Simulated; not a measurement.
**A two-dimensional sheet of InP of the honeycomb type: a line through a two-coordinate scan**

One line of a two-coordinate grid on a two-dimensional sheet of InP of the honeycomb type (2 atoms in the cell): lattice constant a of the sheet (both vectors scaled alike) is varied, at buckling: height of In1 above P2 = 0.143 Å.

Method: DFT LDA, scalar-relativistic, plane waves, PAW.

28 further runs of the same task are left out: 28 set aside as unsound or not needed. Runs told in other sessions of the task aren't counted.

### 1 The structure to begin with

Symmetry: P3m1, No. 156, trigonal system. Conventional cell: a = 3.879 Å, b = 3.879 Å, c = 28.000 Å, α = 90.00°, β = 90.00°, γ = 120.00°. In (site symmetry 3m) has 3 P at 2.24 Å in its first shell of neighbours. Around P (site symmetry 3m) lie 3 In at 2.24 Å.

As a file:

```
In P
1.0
     3.87900    0.00000    0.00000
    -1.93950    3.35931    0.00000
     0.00000    0.00000   28.00000
In P
1 1
Direct
  0.33333 0.66667 0.50255
  0.66667 0.33333 0.49745
```

This is the geometry of the first run shown, built on a cell relaxed beforehand with the same method.

### 2 What is varied

Atoms count from 1 in the order of the input.

The lattice constant and the buckling of a sheet are varied, nothing relaxed.

- lattice constant a of the sheet (both vectors scaled alike): 8 values from 3.879 to 4.345 Å
- buckling: height of In1 above P2: 8 values from 0.000 to 1.000 Å

Nothing else is relaxed. Points are written as (first, second).

### 3 Grid point (3.879 Å, 0.143 Å)

Along c the cell is not periodic, so the sheet has no images above or below.

input.yaml

```yaml
crystal:
  lattice:
    - [3.879, 0.0, 0.0]
    - [-1.9395, 3.3593125413, 0.0]
    - [0.0, 0.0, 28.0]
  atoms:
    - { symbol: In, position: [0.3333333333, 0.6666666667, 0.5025535714] }
    - { symbol: P, position: [0.6666666667, 0.3333333333, 0.4974464286] }
  periodic: [true, true, false]
basis:
  ecutwfc: 420
kpoints:
  mp_grid: { grid: [9, 9, 1] }
hamiltonian:
  xc: lda
  pseudopotentials: { kind: paw, paw: { folder: soft_1 } }
scf:
  occupations: { method: gaussian, width: 0.02 }
output:
  forces: true
  stress: true
  eigenvalues: true
```

Started as:

```sh
$ dft run input.yaml --threads 1 --pin off --max-ram 3072MiB --backend cpu --events-out ev --progress --plain --runs-dir out
```

The program printed (excerpt; [...] marks lines left out):

```text
Warning: <dir> the record states the generating functional pbe (its physics header spells it `PBE`), which answers neither for hamiltonian.xc's functional nor for the lda family's — results may be inconsistent (PPs are generated against a specific XC)
[...]
Warning: RAYON_NUM_THREADS=1 ignored (pool sized by the plan → 1); use --threads N
[...]
Pseudopotentials: kind: paw
Pseudopotential: In, paw, valence charge 13, recommended cutoff 420 eV (normal), <dir>
Pseudopotential: P, paw, valence charge 5, recommended cutoff 420 eV (normal), <dir>
Functional definition: SPW92
[...]
Crystal: 2 atoms, lattice volume = 364.862 Å³
Basis set: ecut = 420 eV, 7197 PW (Γ)
Bands: 13, of which v1, the nominal top of the filled ones, is band 9 counted from 1 (8 counted from 0)
Symmetry: 6 space group operations
Space group: P3m1 (ITA 156), of the structure as read, at distance tolerance 7.1e-5 Å
k-points: 12 of 81 (time reversal used)
[...]
SCF iter   1: F=—  HF=-6182.749267 eV  |F-HF|=—  |Δ(HF+E_count)|=         —  Δρ=1.87e-2  dr2=2.51e0  ethr=3.10e-3  ⟨swp⟩=14.3  Hψ=1895  notcnv=0
[...]
SCF iter   8: F=-6181.883514 eV  HF=-6181.883514 eV  |F-HF|=2.12e-8  |Δ(HF+E_count)|=   5.22e-7  Δρ=4.01e-6  dr2=4.90e-8  ethr=5.56e-10  ⟨swp⟩=12.4  Hψ=1508  notcnv=0
[...]
SCF converged after 8 iterations
Free energy (F): -6181.883514 eV
[...]
E sigma→0 (E₀):  -6181.883514 eV
Fermi energy:    -4.197961 eV
[...]
--- Forces (eV/Å), atoms counted from 1 ---
  atom   1  In     0.00000000    -0.00000000     0.35594888
  atom   2  P      0.00000000     0.00000000    -0.35595578
[...]
--- 2D stress c σ (N/m, compression-positive) ---
       10.362159       0.000000       0.000000
        0.000000      10.362159       0.000000
        0.000000       0.000000       0.000000
  P = ½ c Tr σ = 10.3622 N/m
--- Band table (eV; the first three rows and the last of 12) ---
  k-point 0: bands = ["-19.9816", "-19.8219", "-19.8219", "-19.3730", "-19.3730", "-16.3293", "-7.7876", "-5.3071", "-5.3071", "-3.1001", "-1.0976 (-1.0977°)", "-0.3712", "-0.0618"]
[...]
  ° read free of the cell's end (the report's vacuum.weakly_bound_levels)
```

Wall time 7 s (1 thread of Arm Neoverse V1, shared host); peak memory 0.39 GiB.

Read from this run: gap on the mesh 2.20 eV; ionisation potential 5.13 eV (top face), 5.46 eV (bottom face); electron affinity 2.94 eV (top face), 3.26 eV (bottom face).

### 4 Grid point (3.946 Å, 0.143 Å)

Edit input.yaml of step 3 so:

```diff
@@ -2,4 +2,4 @@
   lattice:
-    - [3.879, 0.0, 0.0]
-    - [-1.9395, 3.3593125413, 0.0]
+    - [3.946, 0.0, 0.0]
+    - [-1.973, 3.4173362433, 0.0]
     - [0.0, 0.0, 28.0]
```

Started as:

```sh
$ dft run input.yaml --threads 1 --pin off --max-ram 3072MiB --backend cpu --events-out ev --progress --plain --runs-dir out
```

The program printed (excerpt; [...] marks lines left out):

```text
Warning: <dir> the record states the generating functional pbe (its physics header spells it `PBE`), which answers neither for hamiltonian.xc's functional nor for the lda family's — results may be inconsistent (PPs are generated against a specific XC)
[...]
Warning: RAYON_NUM_THREADS=1 ignored (pool sized by the plan → 1); use --threads N
[...]
[... 4 set-up lines as earlier in the session ...]
[...]
Crystal: 2 atoms, lattice volume = 377.575 Å³
Basis set: ecut = 420 eV, 7473 PW (Γ)
Bands: 13, of which v1, the nominal top of the filled ones, is band 9 counted from 1 (8 counted from 0)
[... 1 set-up line as earlier in the session ...]
Space group: P3m1 (ITA 156), of the structure as read, at distance tolerance 7.2e-5 Å
k-points: 12 of 81 (time reversal used)
[...]
SCF iter   1: F=—  HF=-6182.947617 eV  |F-HF|=—  |Δ(HF+E_count)|=         —  Δρ=1.78e-2  dr2=2.41e0  ethr=3.10e-3  ⟨swp⟩=14.6  Hψ=1888  notcnv=0
[...]
SCF iter   9: F=-6182.130533 eV  HF=-6182.130533 eV  |F-HF|=1.13e-9  |Δ(HF+E_count)|=   5.67e-8  Δρ=1.10e-6  dr2=3.29e-9  ethr=5.56e-10  ⟨swp⟩=12.6  Hψ=1235  notcnv=0
[...]
SCF converged after 9 iterations
Free energy (F): -6182.130533 eV
[...]
E sigma→0 (E₀):  -6182.130533 eV
Fermi energy:    -4.399988 eV
[...]
--- Forces (eV/Å), atoms counted from 1 ---
  atom   1  In     0.00000000    -0.00000000     0.26669376
  atom   2  P      0.00000000     0.00000000    -0.26669834
[...]
--- 2D stress c σ (N/m, compression-positive) ---
        7.175902       0.000000       0.000000
        0.000000       7.175902       0.000000
        0.000000       0.000000       0.000000
  P = ½ c Tr σ = 7.1759 N/m
--- Band table (eV; the first three rows and the last of 12) ---
  k-point 0: bands = ["-19.9054", "-19.7632", "-19.7632", "-19.3856", "-19.3856", "-16.2147", "-7.6554", "-5.4713", "-5.4713", "-3.4862", "-1.1298 (-1.1298°)", "-0.3834", "-0.2281"]
[...]
  ° read free of the cell's end (the report's vacuum.weakly_bound_levels)
```

It took 7 s on 1 thread of Arm Neoverse V1, shared host; peak memory 0.39 GiB.

This gives gap on the mesh 1.83 eV; ionisation potential 5.16 eV (top face), 5.47 eV (bottom face); electron affinity 3.33 eV (top face), 3.64 eV (bottom face).

### 5 The run at (4.012 Å, 0.143 Å)

Edit input.yaml of step 4 so:

```diff
@@ -2,4 +2,4 @@
   lattice:
-    - [3.946, 0.0, 0.0]
-    - [-1.973, 3.4173362433, 0.0]
+    - [4.012, 0.0, 0.0]
+    - [-2.006, 3.47449392, 0.0]
     - [0.0, 0.0, 28.0]
```

Started as:

```sh
$ dft run input.yaml --threads 1 --pin off --max-ram 3072MiB --backend cpu --events-out ev --progress --plain --runs-dir out
```

The program printed (excerpt; [...] marks lines left out):

```text
[...]
SCF converged after 9 iterations
Free energy (F): -6182.295855 eV
[...]
E sigma→0 (E₀):  -6182.295855 eV
Fermi energy:    -4.596050 eV
[...]
--- Forces (eV/Å), atoms counted from 1 ---
  atom   1  In    -0.00000000    -0.00000000     0.19719065
  atom   2  P      0.00000000     0.00000000    -0.19722042
[...]
--- 2D stress c σ (N/m, compression-positive) ---
        4.557416       0.000000       0.000000
        0.000000       4.557416       0.000000
        0.000000       0.000000       0.000000
  P = ½ c Tr σ = 4.5574 N/m
--- Band table (eV; the first three rows and the last of 12) ---
  k-point 0: bands = ["-19.8503", "-19.7212", "-19.7212", "-19.4054", "-19.4054", "-16.0994", "-7.5320", "-5.6125", "-5.6125", "-3.8648", "-1.1484 (-1.1485°)", "-0.3999", "-0.3823"]
[...]
  ° read free of the cell's end (the report's vacuum.weakly_bound_levels)
```

Run time: 7.2 s. Hardware: 1 thread of Arm Neoverse V1, shared host; peak memory 0.4 GiB.

From the log: gap on the mesh 1.46 eV; ionisation potential 5.17 eV (top face), 5.48 eV (bottom face); electron affinity 3.71 eV (top face), 4.02 eV (bottom face).

### 6 Grid point (4.079 Å, 0.143 Å)

Edit input.yaml of step 5 so:

```diff
@@ -2,4 +2,4 @@
   lattice:
-    - [4.012, 0.0, 0.0]
-    - [-2.006, 3.47449392, 0.0]
+    - [4.079, 0.0, 0.0]
+    - [-2.0395, 3.532517622, 0.0]
     - [0.0, 0.0, 28.0]
```

Started as:

```sh
$ dft run input.yaml --threads 1 --pin off --max-ram 3072MiB --backend cpu --events-out ev --progress --plain --runs-dir out
```

The program printed (excerpt; [...] marks lines left out):

```text
[...]
SCF converged after 9 iterations
Free energy (F): -6182.395966 eV
[...]
E sigma→0 (E₀):  -6182.395966 eV
Fermi energy:    -4.788262 eV
[...]
--- Forces (eV/Å), atoms counted from 1 ---
  atom   1  In     0.00000000    -0.00000000     0.14272239
  atom   2  P      0.00000000     0.00000000    -0.14279533
[...]
--- 2D stress c σ (N/m, compression-positive) ---
        2.352072       0.000000       0.000000
        0.000000       2.352072       0.000000
        0.000000       0.000000       0.000000
  P = ½ c Tr σ = 2.3521 N/m
--- Band table (eV; the first three rows and the last of 12) ---
  k-point 0: bands = ["-19.8115", "-19.6918", "-19.6918", "-19.4311", "-19.4311", "-15.9802", "-7.4130", "-5.7365", "-5.7365", "-4.2397", "-1.1596", "-0.5294", "-0.5294"]
[...]
  ° read free of the cell's end (the report's vacuum.weakly_bound_levels)
```

Run time: 7.1 s. Hardware: 1 thread of Arm Neoverse V1, shared host; peak memory 0.41 GiB.

Read from this run: gap on the mesh 1.10 eV; ionisation potential 5.19 eV (top face), 5.48 eV (bottom face); electron affinity 4.09 eV (top face), 4.39 eV (bottom face).

### 7 The run at (4.145 Å, 0.143 Å)

Edit input.yaml of step 6 so:

```diff
@@ -2,4 +2,4 @@
   lattice:
-    - [4.079, 0.0, 0.0]
-    - [-2.0395, 3.532517622, 0.0]
+    - [4.145, 0.0, 0.0]
+    - [-2.0725, 3.5896752987, 0.0]
     - [0.0, 0.0, 28.0]
```

Started as:

```sh
$ dft run input.yaml --threads 1 --pin off --max-ram 3072MiB --backend cpu --events-out ev --progress --plain --runs-dir out
```

The program printed (excerpt; [...] marks lines left out):

```text
Warning: <dir> the record states the generating functional pbe (its physics header spells it `PBE`), which answers neither for hamiltonian.xc's functional nor for the lda family's — results may be inconsistent (PPs are generated against a specific XC)
[...]
Warning: RAYON_NUM_THREADS=1 ignored (pool sized by the plan → 1); use --threads N
[...]
[... 4 set-up lines as earlier in the session ...]
[...]
Crystal: 2 atoms, lattice volume = 416.618 Å³
Basis set: ecut = 420 eV, 8037 PW (Γ)
Bands: 13, of which v1, the nominal top of the filled ones, is band 9 counted from 1 (8 counted from 0)
[... 1 set-up line as earlier in the session ...]
Space group: P3m1 (ITA 156), of the structure as read, at distance tolerance 7.5e-5 Å
k-points: 12 of 81 (time reversal used)
[...]
SCF iter   1: F=—  HF=-6183.145422 eV  |F-HF|=—  |Δ(HF+E_count)|=         —  Δρ=1.56e-2  dr2=2.22e0  ethr=3.10e-3  ⟨swp⟩=13.4  Hψ=1775  notcnv=0
[...]
SCF iter   9: F=-6182.437790 eV  HF=-6182.437790 eV  |F-HF|=7.43e-8  |Δ(HF+E_count)|=   4.92e-8  Δρ=3.00e-6  dr2=8.87e-8  ethr=5.56e-10  ⟨swp⟩=11.0  Hψ=1102  notcnv=0
[...]
SCF converged after 9 iterations
Free energy (F): -6182.437790 eV
[...]
E sigma→0 (E₀):  -6182.437790 eV
Fermi energy:    -4.969068 eV
[...]
--- Forces (eV/Å), atoms counted from 1 ---
  atom   1  In     0.00000000     0.00000000     0.10276119
  atom   2  P      0.00000000    -0.00000000    -0.10292288
[...]
--- 2D stress c σ (N/m, compression-positive) ---
        0.562272       0.000000       0.000000
        0.000000       0.562272       0.000000
        0.000000       0.000000       0.000000
  P = ½ c Tr σ = 0.5623 N/m
--- Band table (eV; the first three rows and the last of 12) ---
  k-point 0: bands = ["-19.7871", "-19.6740", "-19.6740", "-19.4605", "-19.4605", "-15.8616", "-7.3017", "-5.8415", "-5.8415", "-4.5956", "-1.1664", "-0.6656", "-0.6656"]
[...]
  ° read free of the cell's end (the report's vacuum.weakly_bound_levels)
```

Wall time 7.6 s (1 thread of Arm Neoverse V1, shared host); peak memory 0.42 GiB.

From the log: gap on the mesh 0.75 eV; ionisation potential 5.20 eV (top face), 5.49 eV (bottom face); electron affinity 4.45 eV (top face), 4.74 eV (bottom face).

(Part 1 of 2 ends here.)
